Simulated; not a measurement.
**CoGe: magnetic states**

The task, for CoGe: relax the cell, then find which magnetic order is lowest.

Program: an electronic-structure code. Level of theory: DFT PBE, scalar-relativistic, plane waves, PAW for the base; runs at other levels say so in their headings and inputs. These are calculated values, not measurements.

1 further run of the same task is left out (for a known fault of the program).

## (1) The starting structure

The structure is cubic, space group F-43m (No. 216). Conventional cell: a = 5.084 Å, b = 5.084 Å, c = 5.084 Å, α = 90.00°, β = 90.00°, γ = 90.00°. Co (site symmetry -43m) is surrounded by 4 Ge at 2.20 Å. Ge (site symmetry -43m) is surrounded by 4 Co at 2.20 Å.

Structure file:

```cif
data_structure
_symmetry_space_group_name_H-M 'P 1'
_symmetry_Int_Tables_number 1
_cell_length_a 3.5951
_cell_length_b 3.5951
_cell_length_c 3.5951
_cell_angle_alpha 60.000
_cell_angle_beta 60.000
_cell_angle_gamma 60.000
_cell_volume 32.86
loop_
_atom_site_label
_atom_site_type_symbol
_atom_site_fract_x
_atom_site_fract_y
_atom_site_fract_z
_atom_site_occupancy
Co1 Co 0.00000 0.00000 0.00000 1
Ge1 Ge 0.25000 0.25000 0.25000 1
```

The structure is invented: a known structure type filled with these elements, not a reported compound.

## (2) A first look at the start

input.yaml reads:

```yaml
crystal:
  lattice:
    - [0.0, 2.5421006417, 2.5421006417]
    - [2.5421006417, 0.0, 2.5421006417]
    - [2.5421006417, 2.5421006417, 0.0]
  atoms:
    - { symbol: Co, position: [0.0, 0.0, 0.0], spin: 2.0 }
    - { symbol: Ge, position: [0.25, 0.25, 0.25] }
basis:
  ecutwfc: 420
kpoints:
  mp_grid: { grid: [6, 6, 6] }
hamiltonian:
  xc: pbe
scf:
  occupations: { method: gaussian, width: 0.1 }
  lower_state_search: "off"
output:
  forces: true
  stress: true
  eigenvalues: true
  populations: true
magnetization:
  spin_polarized: true
```

Command:

```sh
$ dft run input.yaml --threads 1 --pin off --max-ram 2560MiB --backend cpu --events-out ev --progress --plain --runs-dir out
```

The log of the run, cut to the lines that bear on the results:

```text
Warning: RAYON_NUM_THREADS=1 ignored (pool sized by the plan → 1); use --threads N
[...]
Pseudopotentials: kind: paw
Pseudopotential: Co, paw, valence charge 17, recommended cutoff 420 eV (normal), Co.paw
Pseudopotential: Ge, paw, valence charge 14, recommended cutoff 420 eV (normal), Ge.paw
Functional definition: PBE
[...]
Crystal: 2 atoms, lattice volume = 32.856 Å³
Basis set: ecut = 420 eV, 645 PW (Γ), exchange–correlation on 50×50×50 points (8 copies of the dense FFT grid, shifted against one another)
Bands: 21, of which v1, the nominal top of the filled ones, is band 16 counted from 1 (15 counted from 0)
Symmetry: 24 space group operations
Space group: F-43m (ITA 216), of the structure as read, at distance tolerance 3.2e-5 Å
Magnetic group: BNS 216.74 (UNI 1576), of the structure as read, at distance tolerance 3.2e-5 Å
[...]
WARN: the starting moments were not kept: the SCF closed with an absolute magnetisation of 8.1e-6 μB, where they sum to 2 μB in size (1 site). That is at most 0.1 of that sum. Measured as dr2_m measures the in/out step, that magnetisation stands 1.0e-10 eV from none, at or under the [...]
Spin contamination: 0.0000 ħ² per cell (⟨S²⟩ above its minimum at these occupations)
Per-site moments (μB) at R_I (Å): [(6.378952932592849e-6, 0.9081285405591807), (-4.5462267423114205e-7, 0.9081285405591807)]
Free energy (F): -9420.017177 eV
[...]
E sigma→0 (E₀):  -9420.012600 eV
Entropy (-TS):   -0.009155 eV (-4.577 meV/atom)
Fermi energy:    11.346275 eV
[...]
--- Forces (eV/Å), atoms counted from 1 ---
  atom   1  Co     0.00000000     0.00000000     0.00000000
  atom   2  Ge     0.00000000     0.00000000    -0.00000000
[...]
--- Stress (GPa, compression-positive) ---
       12.971315       0.000000       0.000000
       -0.000000      12.971315      -0.000000
        0.000000      -0.000000      12.971315
  P = ⅓ Tr σ = 12.9713 GPa (129.713 kbar)
--- Band table (eV; the first three rows and the last of 32) ---
[... band rows left out ...]
[...]
--- Löwdin populations: 2 sites ---
  site symbol       q [e]    m [muB]
     0     Co     16.6966     0.0000
     1     Ge     14.1645    -0.0000
  spilling = 0.004482 (of n_electrons = 31.000000)
```

Wall time 4 s (1 thread of Arm Neoverse V2, shared host); peak memory 0.29 GiB.

By site:

```
atom  Löwdin electrons
 Co1             16.70
 Ge2             14.16
```

The probe gives pressure 13.0 GPa, largest force 0.00 eV/Å, gap on this mesh none (metal). With stress or forces this large, a rough relaxation on a coarse mesh goes ahead of the careful one.

## (3) Rough relaxation on the coarse mesh

input.yaml reads:

```yaml
crystal:
  lattice:
    - [0.0, 2.5421006417, 2.5421006417]
    - [2.5421006417, 0.0, 2.5421006417]
    - [2.5421006417, 2.5421006417, 0.0]
  atoms:
    - { symbol: Co, position: [0.0, 0.0, 0.0] }
    - { symbol: Ge, position: [0.25, 0.25, 0.25] }
basis:
  ecutwfc: 420
kpoints:
  mp_grid: { grid: [6, 6, 6] }
hamiltonian:
  xc: pbe
scf:
  occupations: { method: gaussian, width: 0.1 }
output:
  forces: true
  stress: true
  eigenvalues: true
relax:
  adjacent_minimum: "off"
  f_tol: 0.05
  max_steps: 80
  cell: { stress_tol: 0.5 }
```

Command:

```sh
$ dft run input.yaml --threads 1 --pin off --max-ram 2560MiB --backend cpu --events-out ev --progress --plain --runs-dir out
```

The log of the run:

```text
Warning: RAYON_NUM_THREADS=1 ignored (pool sized by the plan → 1); use --threads N
Engine: dft, aarch64-unknown-linux-gnu
[... 4 set-up lines as earlier in the session ...]
  parameter kappa = 0.804
  parameter beta = 0.06672455060314922
  exchange = pbe_x(kappa = kappa, mu = beta*pi^2/3)
  correlation = pbe_c(beta = beta)
Crystal: 2 atoms, lattice volume = 32.856 Å³
Basis set: ecut = 420 eV, 645 PW (Γ), exchange–correlation on 50×50×50 points (8 copies of the dense FFT grid, shifted against one another)
Bands: 20, of which v1, the nominal top of the filled ones, is band 16 counted from 1 (15 counted from 0)
[... 2 set-up lines as earlier in the session ...]
k-points: 16 of 216 (time reversal used)
Non-local potential: Co, projectors of the file, l = 0: 3, l = 1: 2, l = 2: 3, l = 3: 1
Non-local potential: Ge, projectors of the file, l = 0: 2, l = 1: 2, l = 2: 3, l = 3: 1
PAW form: soft (Blöchl's): semilocal exchange-correlation on the pseudo side does not see the compensation charge
PAW one-centre angular grid: Co, 590 points (default); XC on 64 Gauss nodes
PAW one-centre angular grid: Ge, 590 points (default); XC on 64 Gauss nodes
Initial density: superposition of atomic densities (neutral atoms: chi_scale 0, normalization atom), corrected by the library's trained network
Initial wavefunctions: pseudopotential atomic-orbital guess
Functional: x = pbe(κ = 0.804, μ = 0.2195149727645171), c = pbe(β = 0.06672455060314922)
SCF iter   1: F=—  HF=-9420.017058 eV  |F-HF|=—  |Δ(HF+E_count)|=         —  Δρ=1.77e-3  dr2=6.41e-4  ethr=1.77e-3  ⟨swp⟩=5.9  Hψ=1344  notcnv=0
preconditioner: auto → Kerker (q_TF=auto, 2.702 Å⁻¹)  [metal: Δε(μ)=0.041 eV  Ē_g=17.239 eV  σ=0.100 eV  W_gap=0.22  n_scr=14 (ndim 8)  ℏωp=31.1 eV  f_vac=0.007  D(μ)=1.83/eV (n_scr^D=14)]
SCF iter   2: F=—  HF=-9420.017225 eV  |F-HF|=—  |Δ(HF+E_count)|=   1.67e-4  Δρ=1.18e-3  dr2=3.07e-4  ethr=2.07e-6  ⟨swp⟩=2.4  Hψ=692  notcnv=0
SCF iter   3: F=—  HF=-9420.017177 eV  |F-HF|=—  |Δ(HF+E_count)|=   4.81e-5  Δρ=3.35e-4  dr2=2.84e-5  ethr=9.90e-7  ⟨swp⟩=2.1  Hψ=397  notcnv=0
SCF iter   4: F=—  HF=-9420.017178 eV  |F-HF|=—  |Δ(HF+E_count)|=   1.87e-6  Δρ=1.08e-4  dr2=3.68e-6  ethr=9.17e-8  ⟨swp⟩=2.0  Hψ=492  notcnv=0
SCF iter   5: F=—  HF=-9420.017178 eV  |F-HF|=—  |Δ(HF+E_count)|=   9.72e-7  Δρ=7.00e-5  dr2=1.75e-6  ethr=1.19e-8  ⟨swp⟩=2.0  Hψ=393  notcnv=0
SCF iter   6: F=—  HF=-9420.017177 eV  |F-HF|=—  |Δ(HF+E_count)|=   1.15e-7  Δρ=2.47e-5  dr2=2.03e-7  ethr=5.63e-9  ⟨swp⟩=2.1  Hψ=432  notcnv=0
SCF iter   7: F=-9420.017177 eV  HF=-9420.017177 eV  |F-HF|=8.17e-9  |Δ(HF+E_count)|=   2.28e-9  Δρ=6.10e-6  dr2=1.12e-8  ethr=3.23e-10  ⟨swp⟩=5.4  Hψ=1193  notcnv=0
SCF 1 converged in 7 iterations: F = -9420.017177 eV  dr2 = 1.12e-8
relax step   1: F+E_penalty+E_count = -9420.01717740 eV  Δ(F+E_penalty+E_count) = +0.000e0 eV  max|allowed force component| = 7.055e-17 eV/Å  Δτ_max = 0.0000 Å  P = +12.972 GPa  Ω = 32.856 Å³  (7 SCF iters, dr2 threshold 1.00e-7 eV, accepted)
Crystal: 2 atoms, lattice volume = 35.029 Å³
Basis set: ecut = 420 eV, 701 PW (Γ), exchange–correlation on 50×50×50 points (8 copies of the dense FFT grid, shifted against one another)
Initial density: handed on by an earlier stage of this run
Initial wavefunctions: those handed on with the density
iter 1 solved again at ethr=1.51e-4 eV; its pass at ethr=3.10e-3 eV (dr2=4.68e-2 eV) is discarded
SCF iter   1: F=—  HF=-9420.135312 eV  |F-HF|=—  |Δ(HF+E_count)|=         —  Δρ=1.17e-2  dr2=4.53e-2  ethr=1.51e-4  ⟨swp⟩=1.0  Hψ=1705  notcnv=0
preconditioner: auto → LDOS  [metal: Δε(μ)=0.048 eV  Ē_g=16.913 eV  σ=0.100 eV  W_gap=0.26  n_scr=14 (ndim 8)  ℏωp=30.1 eV  f_vac=0.013  D(μ)=1.80/eV (n_scr^D=14)  β→1.0]
SCF iter   2: F=—  HF=-9420.133525 eV  |F-HF|=—  |Δ(HF+E_count)|=   1.79e-3  Δρ=1.18e-2  dr2=3.01e-2  ethr=1.46e-4  ⟨swp⟩=2.0  Hψ=454  notcnv=0
preconditioner: auto → Kerker (q_TF=auto, 2.673 Å⁻¹)  [metal: Δε(μ)=0.038 eV  Ē_g=16.893 eV  σ=0.100 eV  W_gap=0.21  n_scr=14 (ndim 8)  ℏωp=30.1 eV  f_vac=0.008  D(μ)=1.83/eV (n_scr^D=14)  β→0.5]
SCF iter   3: F=—  HF=-9420.131690 eV  |F-HF|=—  |Δ(HF+E_count)|=   1.83e-3  Δρ=4.21e-3  dr2=5.96e-3  ethr=9.72e-5  ⟨swp⟩=2.0  Hψ=424  notcnv=0
SCF iter   4: F=—  HF=-9420.131189 eV  |F-HF|=—  |Δ(HF+E_count)|=   5.00e-4  Δρ=1.01e-3  dr2=3.65e-4  ethr=1.92e-5  ⟨swp⟩=1.0  Hψ=384  notcnv=0
SCF iter   5: F=—  HF=-9420.131209 eV  |F-HF|=—  |Δ(HF+E_count)|=   1.95e-5  Δρ=2.27e-4  dr2=1.85e-5  ethr=1.18e-6  ⟨swp⟩=1.0  Hψ=319  notcnv=0
SCF iter   6: F=—  HF=-9420.131216 eV  |F-HF|=—  |Δ(HF+E_count)|=   6.91e-6  Δρ=5.94e-5  dr2=9.12e-7  ethr=5.96e-8  ⟨swp⟩=2.0  Hψ=423  notcnv=0
SCF iter   7: F=—  HF=-9420.131216 eV  |F-HF|=—  |Δ(HF+E_count)|=   6.10e-7  Δρ=1.93e-5  dr2=1.46e-7  ethr=6.45e-10  ⟨swp⟩=5.1  Hψ=1406  notcnv=0
SCF iter   8: F=-9420.131216 eV  HF=-9420.131216 eV  |F-HF|=2.27e-9  |Δ(HF+E_count)|=   6.62e-8  Δρ=9.45e-6  dr2=2.59e-8  ethr=4.70e-10  ⟨swp⟩=5.0  Hψ=1274  notcnv=0
SCF 2 converged in 8 iterations: F = -9420.131216 eV  dr2 = 2.59e-8
relax step   2: F+E_penalty+E_count = -9420.13121639 eV  Δ(F+E_penalty+E_count) = -1.140e-1 eV  max|allowed force component| = 2.776e-17 eV/Å  Δτ_max = 0.0000 Å  P = +4.444 GPa  Ω = 35.029 Å³  energy of the carried Pulay correction = -1.080e-3 eV  (8 SCF iters, dr2 threshold 2.00e-7 eV, accepted)
Crystal: 2 atoms, lattice volume = 36.280 Å³
Basis set: ecut = 420 eV, 725 PW (Γ), exchange–correlation on 50×50×50 points (8 copies of the dense FFT grid, shifted against one another)
iter 1 solved again at ethr=3.93e-5 eV; its pass at ethr=3.10e-3 eV (dr2=1.22e-2 eV) is discarded
SCF iter   1: F=—  HF=-9420.150970 eV  |F-HF|=—  |Δ(HF+E_count)|=         —  Δρ=5.73e-3  dr2=1.17e-2  ethr=3.93e-5  ⟨swp⟩=1.0  Hψ=1673  notcnv=0
preconditioner: auto → LDOS  [metal: Δε(μ)=0.046 eV  Ē_g=16.734 eV  σ=0.100 eV  W_gap=0.25  n_scr=14 (ndim 8)  ℏωp=29.6 eV  f_vac=0.017  D(μ)=1.80/eV (n_scr^D=14)  β→1.0]
SCF iter   2: F=—  HF=-9420.150676 eV  |F-HF|=—  |Δ(HF+E_count)|=   2.93e-4  Δρ=6.64e-3  dr2=1.03e-2  ethr=3.78e-5  ⟨swp⟩=2.0  Hψ=385  notcnv=0
SCF iter   3: F=—  HF=-9420.150019 eV  |F-HF|=—  |Δ(HF+E_count)|=   6.58e-4  Δρ=2.32e-3  dr2=1.37e-3  ethr=3.33e-5  ⟨swp⟩=2.0  Hψ=377  notcnv=0
SCF iter   4: F=—  HF=-9420.149886 eV  |F-HF|=—  |Δ(HF+E_count)|=   1.33e-4  Δρ=2.13e-4  dr2=1.33e-5  ethr=4.40e-6  ⟨swp⟩=1.4  Hψ=339  notcnv=0
SCF iter   5: F=—  HF=-9420.149886 eV  |F-HF|=—  |Δ(HF+E_count)|=   1.65e-7  Δρ=1.22e-4  dr2=3.72e-6  ethr=4.30e-8  ⟨swp⟩=2.0  Hψ=486  notcnv=0
SCF iter   6: F=—  HF=-9420.149885 eV  |F-HF|=—  |Δ(HF+E_count)|=   5.60e-7  Δρ=4.41e-5  dr2=4.98e-7  ethr=1.20e-8  ⟨swp⟩=2.0  Hψ=400  notcnv=0
SCF iter   7: F=-9420.149885 eV  HF=-9420.149885 eV  |F-HF|=3.46e-8  |Δ(HF+E_count)|=   1.60e-8  Δρ=1.58e-5  dr2=5.68e-8  ethr=6.45e-10  ⟨swp⟩=5.0  Hψ=1297  notcnv=0
SCF 3 converged in 7 iterations: F = -9420.149885 eV  dr2 = 5.68e-8
relax step   3: F+E_penalty+E_count = -9420.14988507 eV  Δ(F+E_penalty+E_count) = -1.867e-2 eV  max|allowed force component| = 1.966e-17 eV/Å  Δτ_max = 0.0000 Å  P = +0.599 GPa  Ω = 36.280 Å³  energy of the carried Pulay correction = -1.671e-3 eV  (7 SCF iters, dr2 threshold 2.00e-7 eV, accepted)
Crystal: 2 atoms, lattice volume = 36.490 Å³
iter 1 solved again at ethr=9.45e-7 eV; its pass at ethr=3.10e-3 eV (dr2=2.93e-4 eV) is discarded
SCF iter   1: F=—  HF=-9420.150212 eV  |F-HF|=—  |Δ(HF+E_count)|=         —  Δρ=8.88e-4  dr2=2.89e-4  ethr=9.45e-7  ⟨swp⟩=2.0  Hψ=1636  notcnv=0
preconditioner: auto → LDOS  [metal: Δε(μ)=0.044 eV  Ē_g=16.699 eV  σ=0.100 eV  W_gap=0.24  n_scr=14 (ndim 8)  ℏωp=29.5 eV  f_vac=0.013  D(μ)=1.81/eV (n_scr^D=14)  β→1.0]
SCF iter   2: F=—  HF=-9420.150217 eV  |F-HF|=—  |Δ(HF+E_count)|=   4.52e-6  Δρ=1.12e-3  dr2=2.98e-4  ethr=9.34e-7  ⟨swp⟩=2.0  Hψ=387  notcnv=0
SCF iter   3: F=—  HF=-9420.150195 eV  |F-HF|=—  |Δ(HF+E_count)|=   2.17e-5  Δρ=2.79e-4  dr2=2.07e-5  ethr=9.34e-7  ⟨swp⟩=2.0  Hψ=357  notcnv=0
SCF iter   4: F=—  HF=-9420.150187 eV  |F-HF|=—  |Δ(HF+E_count)|=   8.08e-6  Δρ=2.45e-5  dr2=1.49e-7  ethr=6.45e-10  ⟨swp⟩=4.1  Hψ=1319  notcnv=0
SCF iter   5: F=-9420.150187 eV  HF=-9420.150187 eV  |F-HF|=2.88e-8  |Δ(HF+E_count)|=   4.83e-8  Δρ=8.50e-6  dr2=2.12e-8  ethr=4.80e-10  ⟨swp⟩=3.0  Hψ=1154  notcnv=0
SCF 4 converged in 5 iterations: F = -9420.150187 eV  dr2 = 2.12e-8
relax step   4: F+E_penalty+E_count = -9420.15018708 eV  Δ(F+E_penalty+E_count) = -3.020e-4 eV  max|allowed force component| = 2.544e-17 eV/Å  Δτ_max = 0.0000 Å  P = +0.012 GPa  Ω = 36.490 Å³  energy of the carried Pulay correction = -1.769e-3 eV  (5 SCF iters, dr2 threshold 2.00e-7 eV, accepted)
Initial wavefunctions: pseudopotential atomic-orbital guess (no wavefunctions were taken with the density)
iter 1 solved again at ethr=6.62e-7 eV; its pass at ethr=3.10e-3 eV (dr2=2.05e-4 eV) is discarded
SCF iter   1: F=—  HF=-9420.133118 eV  |F-HF|=—  |Δ(HF+E_count)|=         —  Δρ=2.46e-3  dr2=1.15e-4  ethr=6.62e-7  ⟨swp⟩=3.0  Hψ=2121  notcnv=0
preconditioner: auto → LDOS  [metal: Δε(μ)=0.043 eV  Ē_g=16.704 eV  σ=0.100 eV  W_gap=0.24  n_scr=14 (ndim 8)  ℏωp=29.5 eV  f_vac=0.011  D(μ)=1.81/eV (n_scr^D=14)  β→1.0]
SCF iter   2: F=—  HF=-9420.153936 eV  |F-HF|=—  |Δ(HF+E_count)|=   2.08e-2  Δρ=4.01e-3  dr2=4.24e-3  ethr=3.72e-7  ⟨swp⟩=2.0  Hψ=569  notcnv=0  recentre
SCF iter   3: F=—  HF=-9420.151437 eV  |F-HF|=—  |Δ(HF+E_count)|=   2.50e-3  Δρ=1.40e-3  dr2=3.57e-4  ethr=3.72e-7  ⟨swp⟩=2.0  Hψ=569  notcnv=0
SCF iter   4: F=—  HF=-9420.153361 eV  |F-HF|=—  |Δ(HF+E_count)|=   1.92e-3  Δρ=1.00e-3  dr2=2.00e-4  ethr=3.72e-7  ⟨swp⟩=1.6  Hψ=334  notcnv=0
SCF iter   5: F=—  HF=-9420.153542 eV  |F-HF|=—  |Δ(HF+E_count)|=   1.81e-4  Δρ=9.44e-5  dr2=1.74e-6  ethr=3.72e-7  ⟨swp⟩=2.0  Hψ=367  notcnv=0
SCF iter   6: F=—  HF=-9420.153538 eV  |F-HF|=—  |Δ(HF+E_count)|=   4.10e-6  Δρ=3.33e-5  dr2=3.91e-7  ethr=5.60e-9  ⟨swp⟩=2.1  Hψ=547  notcnv=0
SCF iter   7: F=—  HF=-9420.153538 eV  |F-HF|=—  |Δ(HF+E_count)|=   2.16e-7  Δρ=5.45e-6  dr2=1.15e-8  ethr=1.26e-9  ⟨swp⟩=2.0  Hψ=405  notcnv=0
SCF iter   8: F=-9420.153538 eV  HF=-9420.153538 eV  |F-HF|=3.40e-10  |Δ(HF+E_count)|=   1.64e-9  Δρ=1.53e-6  dr2=5.19e-10  ethr=6.45e-12  ⟨swp⟩=3.4  Hψ=1260  notcnv=0
SCF 5 converged in 8 iterations: F = -9420.153538 eV  dr2 = 5.19e-10
relax step   5: F+E_penalty+E_count = -9420.15353846 eV  Δ(F+E_penalty+E_count) = -3.351e-3 eV  max|allowed force component| = 3.701e-17 eV/Å  Δτ_max = 0.0000 Å  P = +0.220 GPa  Ω = 36.490 Å³  stress off target by 2.20e-1 GPa  SCF on the basis re-selected at this cell (its energy is not comparable with the rows above)  (8 SCF iters)
basis re-selected at this cell: Δ(F+E_penalty+E_count) = -3.351e-3 eV, ΔP = +0.209 GPa vs the last step (what re-selecting the basis moved, of the pressure what is left beyond the Pulay correction that the steps carried, after the strain that the cell walked since its last selection, with what the two solves' SCF thresholds leave and, on support functions, any second-order correction that the steps lacked; it is no measure of the basis error at this ecutwfc). This SCF's stress stands 2.20e-1 GPa from its target on what of the cell is left free (relax.cell.stress_tol is 5.00e-1 GPa) and its largest allowed force component is 3.70e-17 eV/Å (relax.f_tol is 5.00e-2 eV/Å): within both
SCF converged after 8 iterations
Free energy (F): -9420.153538 eV
Harris-Foulkes:  -9420.153538 eV  (|F-HF|=3.40e-10)
Internal energy: -9420.144475 eV  (E = F + TS)
E sigma→0 (E₀):  -9420.149007 eV
Entropy (-TS):   -0.009064 eV (-4.532 meV/atom)
Fermi energy:    9.770576 eV
--- Per-component energies (eV) ---
  E_band       = -502.701049
  E_kinetic    = 568.174517
  E_local      = -6190.731809  (includes V_loc(G=0)·N_el)
  E_nonlocal   = 878.016620
  E_hartree    = 2660.154320
  E_xc         = -233.517592
  E_vxc        = -268.292735  (∫ρ·V_xc dr)
  E_paw        = -3539.529379  (= ΣΔE_a)
  E_vpaw       = -810.176872  (= ΣTr[D̂ρ^β])
  E_aug_tail   = 0.000344  (compensation charges beyond the density's cutoff)
  E_ewald      = -3562.711495
  E_smearing   = -0.009064  (= −TS)
  E_closure    = 0.000000  (closes the sum)
  Σ components = -9420.153538   (vs F -9420.153538, Δ=0.00e0)
--- Forces (eV/Å), atoms counted from 1 ---
  atom   1  Co     0.00000000     0.00000000    -0.00000000
  atom   2  Ge     0.00000000     0.00000000     0.00000000
  max |Σ_I F_I| component: 1.25e-16 eV/Å
--- Stress (GPa, compression-positive) ---
        0.220432       0.000000       0.000000
        0.000000       0.220432       0.000000
        0.000000       0.000000       0.220432
  P = ⅓ Tr σ = 0.2204 GPa (2.204 kbar)
--- Band table (eV; the first three rows and the last of 16) ---
  k-point 0: bands = ["-84.4216", "-47.7567", "-47.7567", "-47.7567", "-14.0447", "-14.0447", "-14.0447", "-14.0173", "-14.0173", "-0.5148", "7.6846", "7.6846", "7.6846", "8.9546", "8.9546", "15.7123", "15.7123", "15.7123", "17.1132", "18.2485"]
  k-point 1: bands = ["-84.4215", "-47.7574", "-47.7568", "-47.7568", "-14.0451", "-14.0435", "-14.0435", "-14.0168", "-14.0168", "-0.1404", "7.3991", "7.7629", "7.7629", "8.9299", "8.9299", "12.9098", "14.9498", "14.9498", "17.4071", "19.0902"]
  k-point 2: bands = ["-84.4215", "-47.7586", "-47.7570", "-47.7570", "-14.0460", "-14.0413", "-14.0413", "-14.0155", "-14.0155", "0.8346", "6.5701", "7.8709", "7.8709", "8.9734", "8.9734", "10.2035", "13.9617", "13.9617", "17.1362", "19.1893"]
  k-point 15: bands = ["-84.4214", "-47.7589", "-47.7580", "-47.7577", "-14.0494", "-14.0389", "-14.0339", "-14.0199", "-14.0106", "2.3661", "6.3721", "7.8035", "8.4826", "8.8433", "8.9899", "9.3217", "10.0368", "10.8308", "17.3930", "18.3057"]
--- Relaxed structure (4 steps of the walk, 4 accepted, 1 SCFs on fresh bases) ---
  F+E_penalty+E_count = -9420.15353846 eV   max|allowed force component| = 3.701e-17 eV/Å   (the final SCF, on the basis selected at the relaxed cell)
  cell:  # Å, volume = 36.4902 Å³
    - [-4.114188903527528e-33, 2.632583569226081, 2.632583569226081]
    - [2.632583569226081, 9.846968395515967e-33, 2.632583569226081]
    - [2.632583569226081, 2.632583569226081, 1.9364032938466497e-33]
  atoms:
    - { symbol: Co, position: [-6.818522136831544e-34, 2.0203028553574943e-34, 1.5152271415181212e-34] }
    - { symbol: Ge, position: [0.25, 0.25, 0.25] }
```

Run time: 6.1 s. Hardware: 1 thread of Arm Neoverse V2, shared host; peak memory 0.3 GiB.

Relaxation path:

| step | energy from step 1 (eV/cell) | largest force component (eV/Å) | pressure (GPa) | volume (Å³) |
| --- | --- | --- | --- | --- |
| 1 | 0.0000 | 0.0000 | 12.97 | 32.86 |
| 2 | -0.1140 | 0.0000 | 4.44 | 35.03 |
| 3 | -0.1327 | 0.0000 | 0.60 | 36.28 |
| 4 | -0.1330 | 0.0000 | 0.01 | 36.49 |
| 5 | -0.1364 | 0.0000 | 0.22 | 36.49 |

Step 1 is the start. Step 5 repeats the geometry before it on a plane-wave basis chosen anew for that cell, so its energy need not be comparable with the rows above.

Lengths and angles in the start's conventional setting:

|  | before | after | change |
| --- | --- | --- | --- |
| a (Å) | 5.084 | 5.265 | +3.6 % |
| b (Å) | 5.084 | 5.265 | +3.6 % |
| c (Å) | 5.084 | 5.265 | +3.6 % |
| volume (Å³/atom) | 16.43 | 18.25 | +11.1 % |
| shortest distance (Å) | 2.202 | 2.280 | +3.6 % |
| space group (0.01 Å) | F-43m | F-43m | same |

The run keeps the 24 symmetry operations of the start, so it could not have lowered the symmetry.

[end of part 1 of 3]
